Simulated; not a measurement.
Task: a rigid scan of one bond length of FH2OSn, SMILES [OH][SnH][F], with the DFT code, driven from Python. Give the script and its output. Level of theory (for the species named): Hartree-Fock, def2-SVP basis, multiplicity 2.

```xyz
5

O    -0.6367   -1.2967   -0.1237
Sn    0.2669    0.3615    0.4955
F    -0.0102    1.8062   -0.7976
H    -1.5500   -0.9463   -0.2497
H     1.9799    0.0016    0.6340
```

Script `fh2osn.py`:
```python
"""Potential curve of FH2OSn along one bond."""

import dft as az
from ase import Atoms
import numpy as np

SETTINGS = {
    "basis_set": "def2-SVP",
    "functional": "hf",
}


def main() -> None:
    atoms = Atoms(["O", "Sn", "F", "H", "H"], positions=[
        (-0.6367, -1.2967, -0.1237),
        (0.2669, 0.3615, 0.4955),
        (-0.0102, 1.8062, -0.7976),
        (-1.55, -0.9463, -0.2497),
        (1.9799, 0.0016, 0.634),
    ])
    fh2osn = az.Crystal.molecule_from_ase(atoms)

    symbols = [site.symbol for site in fh2osn.cartesian_sites]
    start = np.array([site.position_ang for site in fh2osn.cartesian_sites])
    axis = (start[4] - start[1]) / np.linalg.norm(start[4] - start[1])
    moving = [4]
    lengths, energies = [1.545, 1.615, 1.686, 1.756, 1.826, 1.896, 1.967, 2.072], []
    for length in lengths:
        xyz = start.copy()
        xyz[moving] += (length - np.linalg.norm(start[4] - start[1])) * axis
        point = az.Crystal.molecule()
        for symbol, xyz in zip(symbols, xyz):
            point = point.atom(symbol, xyz.tolist())
        model = point.calculation()
        model = model.basis(gaussian=SETTINGS["basis_set"])
        model = model.functional(SETTINGS["functional"])
        model = model.spin("collinear", total=1)
        data = model.run().report
        energies.append(data["free_energy_ev"])
        print(f"r = {length:6.3f} A  E = {energies[-1]:.5f} eV  <S^2> = {abs(data['mean_field']['state']['spin_squared']):.3f}")

    # quartic fit about the minimum
    fit = np.polynomial.Polynomial.fit(lengths, np.array(energies) - min(energies), 4).convert()
    roots = [r.real for r in fit.deriv().roots() if abs(r.imag) < 1e-9 and fit.deriv(2)(r.real) > 0]
    r_e = min(roots, key=lambda r: abs(r - lengths[int(np.argmin(energies))]))
    print(f"minimum of the fit at {r_e:.4f} A, force constant {fit.deriv(2)(r_e):.2f} eV/A^2")


if __name__ == "__main__":
    main()
```

```console
$ python fh2osn.py
r =  1.545 A  E = -10575.86126 eV  <S^2> = 0.757
r =  1.615 A  E = -10576.04182 eV  <S^2> = 0.758
r =  1.686 A  E = -10576.11946 eV  <S^2> = 0.760
r =  1.756 A  E = -10576.11775 eV  <S^2> = 0.762
r =  1.826 A  E = -10576.05890 eV  <S^2> = 0.767
r =  1.896 A  E = -10575.95994 eV  <S^2> = 0.774
r =  1.967 A  E = -10575.83386 eV  <S^2> = 0.786
r =  2.072 A  E = -10575.62989 eV  <S^2> = 0.817
minimum of the fit at 1.7183 A, force constant 13.92 eV/A^2
```

What to keep in mind:
- Total energies depend on the basis set; only differences at equal settings carry meaning.
- The rest of the molecule is held rigid at a force-field or estimated start geometry, and the basis set is modest; single-reference methods fail as a bond breaks.
- def2 sets replace the cores of elements past krypton by effective core potentials.
- The species is open-shell (spin multiplicity 2).
- The expectation value of S² is noticeably off S(S+1) in at least one run, so that state is spin-contaminated.
- Hartree-Fock leaves correlation out, so bond, atomisation and ionisation energies come out well too low.
- Spin-orbit coupling of the heavy open-shell atom is left out.
- Run time: 6 s on 1 thread of Arm Neoverse V2, on a shared host, peak memory 0.2 GiB.

(Lines on the test bed's own set-up are left out of the output.)
